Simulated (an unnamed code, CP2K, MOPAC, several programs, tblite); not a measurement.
Energy against volume for MgCdS2 as one 4-atom ordering (P3m1) on the wurtzite lattice, at fixed shape and fractional coordinates, computed by several methods (PBE and r2SCAN, where shown, with plane waves in the unnamed code); the cell shown is that of r2SCAN. With free coordinates or axes held, a curve is too stiff, and on another method's shape its minimum isn't the method's own volume. It is trigonal, P3m1 (No. 156); a = 4.093 Å, c = 6.626 Å in the conventional setting, 24.04 Å³ an atom. Mg has 4 S at 2.45–2.47 Å; Cd has 4 S at 2.53–2.55 Å; S has 1 Mg at 2.45 Å and 3 Cd at 2.53 Å; S has 3 Mg at 2.47 Å and 1 Cd at 2.55 Å. The cell comes from a prototype generator: it can be a known phase or a hypothetical one. Spin polarisation is off. Energies count from each curve's lowest point; fits are third-order Birch-Murnaghan.

```cif
data_structure
_symmetry_space_group_name_H-M 'P 1'
_symmetry_Int_Tables_number 1
_cell_length_a 4.0934
_cell_length_b 4.0934
_cell_length_c 6.6261
_cell_angle_alpha 90.000
_cell_angle_beta 90.000
_cell_angle_gamma 120.000
_cell_volume 96.15
loop_
_atom_site_label
_atom_site_type_symbol
_atom_site_fract_x
_atom_site_fract_y
_atom_site_fract_z
_atom_site_occupancy
Mg1 Mg 0.33333 0.66667 0.99568 1
Cd1 Cd 0.66667 0.33333 0.50190 1
S1 S 0.33333 0.66667 0.36607 1
S2 S 0.66667 0.33333 0.88635 1
```

Question: PM7 (MOPAC), on the shape of the cell shown, as a cluster of 72 atoms at the zone centre, gives
```
V (Å³/atom)  E (meV/atom)
     21.153         64.31
     22.595          1.05
     24.037          0.00
     25.480         46.92
     26.922        129.89
```
What equilibrium volume and bulk modulus follow?

Answer: V₀ = 23.32 Å³ an atom and B₀ = 97 GPa.

Question: GFN1-xTB (tblite), on the shape of the cell shown, as a cluster of 72 atoms at the zone centre, gives

| V (Å³/atom) | E (meV/atom) |
| --- | --- |
| 21.153 | 89.03 |
| 22.595 | 26.17 |
| 24.037 | 0.00 |
| 25.480 | 0.29 |
| 26.922 | 20.05 |

This method gives a far smaller gap than DFT, or none.
What equilibrium volume and bulk modulus follow?

Answer: V₀ = 24.72 Å³ an atom and B₀ = 43 GPa.

Question: r2SCAN, on the shape of its own relaxed cell, gives
```tsv
V (Å³/atom)	E (meV/atom)
22.595	18.15
23.316	4.29
24.037	0.00
24.759	3.88
25.480	14.75
```
What equilibrium volume and bulk modulus follow?

Answer: V₀ = 24.04 Å³ an atom and B₀ = 60 GPa.

PBE/DZVP (CP2K), on the shape of the cell shown:
```tsv
V (Å³/atom)	E (meV/atom)
21.153	134.73
22.595	45.28
24.037	7.67
25.480	0.00
26.922	18.62
```
The points scatter about the fit by more than 0.3 meV an atom, so no fit is quoted.

PBE/SZV (CP2K), on the shape of the cell shown:
```
V (Å³/atom)  E (meV/atom)
     21.153         75.11
     22.595         12.76
     24.037          0.00
     25.480         15.28
     26.922         54.02
```
The points scatter about the fit by more than 0.3 meV an atom, so no fit is quoted.

Spin-orbit coupling is left out.

Wall time of the runs, where recorded: r2SCAN single point in the unnamed code (5 runs, 4 atoms), 6.7 to 7.7 s each on 2 threads. They ran on Arm Neoverse V1. Each time covers all that its run computed. The hosts were shared, so the times are rough. The unnamed code was a development build.
